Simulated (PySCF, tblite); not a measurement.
# C₅H₈BFO: geometry, infrared bands and NMR shifts

Wanted: the infrared bands and NMR shifts of C₅H₈BFO (`C=C/C(=C\C)B(O)F`), by calculation.

Programs: tblite 0.8.0 and PySCF 2.14.0, with density-fitted response routines of our own. Each step states its level of theory. These are calculated values for one molecule in the gas phase, unless marked as measured. Atoms are numbered from 0 throughout.

### Step 1. The starting structure

16 atoms, charge 0, multiplicity 1; geometry from: force field or distance geometry start.

Bonds of the start (Å): C0–C1 1.32, C1–C2 1.48, C2–C3 1.34, C3–C4 1.50, C2–B5 1.60, B5–O6 1.46, B5–F7 1.44, C0–H8 1.08, C0–H9 1.08, C1–H10 1.09, C3–H11 1.09, C4–H12 1.10, C4–H13 1.11, C4–H14 1.10, O6–H15 0.98.

### Step 2. Relaxing the molecule with GFN2-xTB

Job settings and geometry (Å):

```
{"job": {"kind": "relax", "xc": "GFN2-xTB", "basis": "xTB"}, "charge": 0, "multiplicity": 1}
C     -0.949400     1.800800     1.225900
C     -0.009600     0.910300     0.967600
C     -0.196100    -0.271000     0.089400
C      0.805200    -0.742700    -0.669600
C      2.172500    -0.136900    -0.695500
B     -1.610900    -1.010900     0.039900
O     -1.842500    -2.094200    -0.909500
F     -2.631200    -0.680700     1.006200
H     -1.934400     1.730100     0.778500
H     -0.750900     2.647500     1.873600
H      0.968900     1.077400     1.410000
H      0.644400    -1.620100    -1.291800
H      2.797400    -0.671100    -1.433300
H      2.109300     0.930400    -1.008100
H      2.656200    -0.206300     0.294000
H     -2.236600    -1.653500    -1.688700
```

Started as:

```bash
$ OMP_NUM_THREADS=1 python probes_run.py task.json out
```

One launch serves the whole session: the jobs run in the order shown.

What it wrote:

```text
step      E/eV     max force
  0    -675.28948    2.943
  1    -675.54608    1.907
  2    -675.65621    2.111
  3    -675.71088    0.638
  4    -675.72656    0.300
  5    -675.73857    0.248
  6    -675.74228    0.216
  7    -675.74763    0.209
  8    -675.75248    0.197
  9    -675.75556    0.164
 10    -675.75887    0.135
 11    -675.76159    0.137
 12    -675.76420    0.135
 13    -675.76648    0.169
 14    -675.76944    0.213
 15    -675.77564    0.428
 16    -675.74123    2.370
 17    -675.79132    0.450
 18    -675.80838    0.572
 19    -675.74654    3.422
 20    -675.83134    1.237
 21    -675.80680    1.912
 22    -675.86193    0.697
 23    -675.90199    0.696
 24    -675.96713    2.183
 25    -676.05532    0.659
 26    -676.15725    0.549
 27    -676.09342    2.876
 28    -676.22588    0.634
 29    -676.23949    0.323
 30    -676.24627    0.367
 31    -676.24956    0.301
 32    -676.25546    0.195
 33    -676.25684    0.204
 34    -676.26070    0.199
 35    -676.26284    0.172
 36    -676.26541    0.132
 37    -676.26788    0.136
 38    -676.27076    0.161
 39    -676.27334    0.172
 40    -676.27571    0.152
 41    -676.27824    0.128
 42    -676.28117    0.118
 43    -676.28387    0.099
 44    -676.28576    0.095
 45    -676.28704    0.098
 46    -676.28797    0.121
 47    -676.28860    0.118
 48    -676.28897    0.089
 49    -676.28922    0.053
 50    -676.28949    0.039
 51    -676.28977    0.035
 52    -676.28997    0.045
 53    -676.29008    0.036
 54    -676.29017    0.027
 55    -676.29031    0.027
 56    -676.29050    0.029
 57    -676.29070    0.034
 58    -676.29088    0.040
 59    -676.29105    0.039
 60    -676.29123    0.057
 61    -676.29139    0.042
 62    -676.29150    0.036
 63    -676.29158    0.022
 64    -676.29166    0.026
 65    -676.29175    0.022
 66    -676.29182    0.020
 67    -676.29188    0.022
 68    -676.29193    0.018
 69    -676.29198    0.016
 70    -676.29204    0.020
 71    -676.29209    0.021
 72    -676.29215    0.017
 73    -676.29223    0.022
 74    -676.29232    0.021
 75    -676.29240    0.021
 76    -676.29245    0.022
 77    -676.29250    0.017
 78    -676.29255    0.015
 79    -676.29258    0.013
 80    -676.29260    0.012
 81    -676.29262    0.012
 82    -676.29265    0.017
 83    -676.29269    0.018
 84    -676.29273    0.017
 85    -676.29277    0.015
 86    -676.29281    0.021
 87    -676.29288    0.024
 88    -676.29296    0.021
 89    -676.29302    0.019
 90    -676.29307    0.018
 91    -676.29312    0.022
 92    -676.29317    0.023
 93    -676.29323    0.018
 94    -676.29327    0.014
 95    -676.29329    0.014
 96    -676.29332    0.014
 97    -676.29336    0.014
 98    -676.29340    0.013
 99    -676.29342    0.010
```

The steps of the relaxation: (not every step is listed) (the energy doesn't fall at every step)

```csv
step,energy from step 0 (eV),largest force (eV/Å)
0,0.0000,2.9425
1,-0.2566,1.9075
2,-0.3667,2.1107
3,-0.4214,0.6377
4,-0.4371,0.2996
5,-0.4491,0.2480
6,-0.4528,0.2159
7,-0.4581,0.2091
8,-0.4630,0.1971
16,-0.4517,2.3703
24,-0.6776,2.1831
32,-0.9660,0.1949
40,-0.9862,0.1521
48,-0.9995,0.0885
56,-1.0010,0.0285
64,-1.0022,0.0258
72,-1.0027,0.0173
80,-1.0031,0.0122
88,-1.0035,0.0207
94,-1.0038,0.0145
95,-1.0038,0.0140
96,-1.0038,0.0140
97,-1.0039,0.0144
98,-1.0039,0.0128
99,-1.0039,0.0097
```

Close pairs (by a distance rule), those that changed most:

```
  bond  before (Å)  after (Å)  change (Å)
 B5–O6       1.459      1.337      -0.122
 B5–F7       1.444      1.347      -0.097
 C2–B5       1.597      1.568      -0.029
C4–H13       1.114      1.089      -0.025
 C1–C2       1.484      1.463      -0.020
O6–H15       0.978      0.959      -0.019
C4–H12       1.105      1.086      -0.018
C4–H14       1.104      1.091      -0.013
```

The final coordinates are the input of the step that follows.

### Step 3. Vibrational analysis with GFN2-xTB

Job settings and geometry (Å):

```
{"job": {"kind": "ir", "xc": "GFN2-xTB", "basis": "xTB"}, "charge": 0, "multiplicity": 1}
C     -0.981205     1.777665     1.299009
C     -0.017378     0.955692     0.903468
C     -0.194088    -0.180389    -0.001858
C      0.853411    -0.676283    -0.688794
C      2.253788    -0.158683    -0.653291
B     -1.585104    -0.883650    -0.175054
O     -1.786620    -1.790313    -1.137085
F     -2.618083    -0.641225     0.654551
H     -1.999541     1.667567     0.971017
H     -0.780950     2.598810     1.966986
H      0.992581     1.122748     1.254851
H      0.671524    -1.520320    -1.338618
H      2.877680    -0.689236    -1.366803
H      2.279546     0.904245    -0.889517
H      2.684922    -0.288032     0.340175
H     -2.658082    -2.189653    -1.150446
```

What it wrote:

```text
mode    cm-1     km/mol
  1      35.8      0.36
  2      54.2      0.39
  3      78.6      0.53
  4     153.3      1.33
  5     169.8      0.99
  6     212.2      0.56
  7     311.1      0.97
  8     341.7      6.52
  9     374.3      5.36
 10     457.7     13.54
 11     517.7     18.56
 12     575.3     20.39
 13     630.6    252.50
 14     679.9     14.09
 15     715.9      1.14
 16     815.1      7.06
 17     892.7      7.95
 18     928.6     96.21
 19     972.8     14.89
 20    1012.5     11.28
 21    1019.7      6.84
 22    1034.6     19.37
 23    1085.2     70.42
 24    1154.6     41.95
 25    1225.5    288.89
 26    1290.5    144.17
 27    1310.4    143.08
 28    1336.9     78.04
 29    1395.5     10.88
 30    1416.6      7.04
 31    1479.4      4.73
 32    1483.9      3.49
 33    1623.8     85.21
 34    1673.8      2.59
 35    2990.4     18.78
 36    3013.2     10.98
 37    3051.4     41.59
 38    3052.8     15.14
 39    3078.1     29.56
 40    3105.3     27.37
 41    3143.2     31.82
 42    3601.7     30.55
```

The strongest bands and the atoms that carry them (share of the mass-weighted mode):

```csv
cm⁻¹,km/mol,atoms
631,252.5,"H15 73 %, O6 12 %, B5 12 %"
929,96.2,"H15 51 %, O6 20 %, F7 15 %"
1085,70.4,"C3 23 %, C4 15 %, H13 11 %"
1226,288.9,"B5 54 %, C2 10 %"
1290,144.2,"H10 33 %, B5 23 %, H11 21 %"
1310,143.1,"H10 39 %, B5 28 %"
1337,78.0,"H11 36 %, C2 26 %, B5 12 %"
1624,85.2,"C3 51 %, C2 45 %"
```

### Step 4. Shielding tensors: PBE0/pcSseg-1

Settings changed since step 3:

```diff
@@ -1,2 +1,2 @@
-{"job": {"kind": "ir", "xc": "GFN2-xTB", "basis": "xTB"}, "charge": 0, "multiplicity": 1}
+{"job": {"kind": "nmr", "xc": "PBE0", "basis": "pcSseg-1"}, "charge": 0, "multiplicity": 1}
 C     -0.981205     1.777665     1.299009
```

Level: GIAO PBE0/pcSseg-1 NMR shielding, non-relativistic, gas phase.

What it wrote:

```text
coarse grid: 13648 points
cycle   1  E = -394.6854626669  dE =  1.011e+00  |g| = 7.852e-01  |ddm| = 3.594e+00
cycle   2  E = -394.6191588829  dE =  6.630e-02  |g| = 1.026e+00  |ddm| = 1.118e+00
cycle   3  E = -394.7993359036  dE = -1.802e-01  |g| = 9.590e-02  |ddm| = 6.322e-01
cycle   4  E = -394.8011703984  dE = -1.834e-03  |g| = 3.473e-02  |ddm| = 9.582e-02
cycle   5  E = -394.8013902311  dE = -2.198e-04  |g| = 1.346e-02  |ddm| = 3.311e-02
cycle   6  E = -394.8014277639  dE = -3.753e-05  |g| = 3.885e-03  |ddm| = 1.267e-02
cycle   7  E = -394.8014313323  dE = -3.568e-06  |g| = 1.182e-03  |ddm| = 3.813e-03
final grid: 133040 points
cycle   8  E = -394.8624698472  dE = -5.480e-05  |g| = 9.874e-03  |ddm| = 3.759e-02
cycle   9  E = -394.8624564492  dE =  1.340e-05  |g| = 1.327e-02  |ddm| = 1.561e-02
cycle  10  E = -394.8624901694  dE = -3.372e-05  |g| = 1.591e-03  |ddm| = 8.620e-03
cycle  11  E = -394.8624906807  dE = -5.112e-07  |g| = 2.155e-04  |ddm| = 1.182e-03
cycle  12  E = -394.8624906868  dE = -6.172e-09  |g| = 1.448e-04  |ddm| = 2.937e-04
cycle  13  E = -394.8624906918  dE = -4.954e-09  |g| = 3.829e-05  |ddm| = 1.496e-04
cycle  14  E = -394.8624906922  dE = -3.570e-10  |g| = 9.181e-06  |ddm| = 4.039e-05
converged SCF energy = -394.8624906922

GIAO shielding tensors (ppm)
atom      isotropic    diamagn.    paramagn.     s11        s22        s33       span
  0 C       60.737     254.909    -194.172    -46.371     63.829    164.753    211.125
  1 C       46.266     254.999    -208.733    -73.745     50.104    162.439    236.184
  2 C       48.051     258.586    -210.535    -54.944     39.026    160.071    215.015
  3 C       30.626     256.618    -225.992    -90.866     24.360    158.385    249.252
  4 C      170.125     248.967     -78.842    153.404    173.240    183.731     30.327
  5 B       75.356     195.756    -120.400     57.678     82.286     86.105     28.427
  6 O      215.721     386.772    -171.051    111.681    260.652    274.830    163.149
  7 F      270.806     470.633    -199.827    136.348    289.860    386.210    249.862
  8 H       25.904      32.442      -6.538     22.533     25.331     29.849      7.317
  9 H       26.084      29.350      -3.266     23.713     25.401     29.139      5.426
 10 H       24.892      33.301      -8.409     22.180     22.847     29.649      7.469
 11 H       24.527      33.512      -8.985     21.280     22.366     29.934      8.654
 12 H       29.773      28.194       1.579     25.460     28.368     35.491     10.032
 13 H       29.696      30.158      -0.462     25.488     28.700     34.900      9.412
 14 H       29.580      29.717      -0.137     25.498     28.162     35.081      9.584
 15 H       27.398      29.537      -2.139     21.795     23.078     37.322     15.527
```

Run time: 66 s. Hardware: 1 thread of Intel Xeon at 2.50GHz, shared host; peak memory 0.73 GiB.

The references, computed at this level on geometries of the same kind, shield at (ppm): ¹H TMS 31.72, ¹³C TMS 186.9, ¹⁹F CFCl3 170.9, ¹⁷O H2O 336.1, ¹¹B BF3·OEt2 100.1. Their shielding less the atom's gives the shift. The references are single molecules in the gas phase, so shifts against H2O, NH3, PH3, H3PO4 or CFCl3 are not on the usual liquid scales and can be off by tens of ppm. Atoms listed in one row are averaged.

```csv
atoms,environment,σ (ppm),δ (ppm),δ scaled to CDCl3
C3,alkene CH,30.6,156.3,150.6
C1,alkene CH,46.3,140.7,135.4
C2,fully substituted alkene carbon,48.1,138.9,133.6
C0,terminal =CH2 carbon,60.7,126.2,121.2
C4,allylic methyl carbon,170.1,16.8,14.5
H11,hydrogen on an alkene CH,24.53,7.19,6.88
H10,hydrogen on an alkene CH,24.89,6.83,6.54
H8,hydrogen on a terminal =CH2 carbon,25.90,5.81,5.59
H9,hydrogen on a terminal =CH2 carbon,26.08,5.63,5.42
H15,hydrogen on an oxygen bonded to B,27.40,4.32,–
"H12, H13, H14",hydrogen on an allylic methyl carbon,29.68,2.03,2.02
B5,"boron bonded to C, F, O",75.4,24.7,–
O6,"oxygen bonded to B, H",215.7,120.4,–
F7,fluorine bonded to B,270.8,-99.9,–
```

The scaled column applies a straight-line fit of computed shieldings to shifts measured in CDCl3, and one for carbons that bear F (root-mean-square error 0.16 ppm for H, 1.9 ppm for C).

The run also stored atomic charges by several schemes (e):

| atoms | Mulliken | IAO | Hirshfeld | ESP fit |
| --- | --- | --- | --- | --- |
| C0 | -0.14 | -0.31 | -0.10 | -0.52 |
| C1 | -0.18 | -0.14 | -0.05 | 0.06 |
| C2 | -0.36 | -0.18 | -0.09 | -0.35 |
| C3 | -0.18 | -0.08 | -0.01 | 0.12 |
| C4 | -0.22 | -0.44 | -0.11 | -0.51 |
| B5 | 0.70 | 0.59 | 0.27 | 0.71 |
| O6 | -0.39 | -0.53 | -0.24 | -0.72 |
| F7 | -0.33 | -0.34 | -0.15 | -0.33 |

Mayer bond orders: C0–C1 1.95, C1–C2 1.09, C2–C3 1.82, C3–C4 1.07, C2–B5 0.91, B5–O6 1.28, B5–F7 1.04.

### Step 5. Results

```
                                                              quantity                                   value
                             strongest single infrared mode (GFN2-xTB)                   1226 cm⁻¹, 289 km/mol
                                          zero-point energy (GFN2-xTB)                           76.5 kcal/mol
                                ¹³C shifts against TMS (PBE0/pcSseg-1)    156.3, 140.7, 138.9, 126.2, 16.8 ppm
¹H shifts against TMS (PBE0/pcSseg-1, means over atoms taken as alike)  7.19, 6.83, 5.81, 5.63, 4.32, 2.03 ppm
                           ¹¹B shifts against BF3·OEt2 (PBE0/pcSseg-1)                                24.7 ppm
                                ¹⁷O shifts against H2O (PBE0/pcSseg-1)                               120.4 ppm
                              ¹⁹F shifts against CFCl3 (PBE0/pcSseg-1)                               -99.9 ppm
```

In words: The optimisation took 99 steps and gained 1.004 eV; among the close pairs (by a distance rule), B5–O6 changed most, from 1.459 to 1.337 Å. All 42 modes are real, so the xTB geometry is a minimum. The strongest single mode, at 1226 cm⁻¹, moves mainly B5. Unscaled tight-binding wavenumbers are off by several per cent, some by more. Its intensities can rank the bands wrongly.
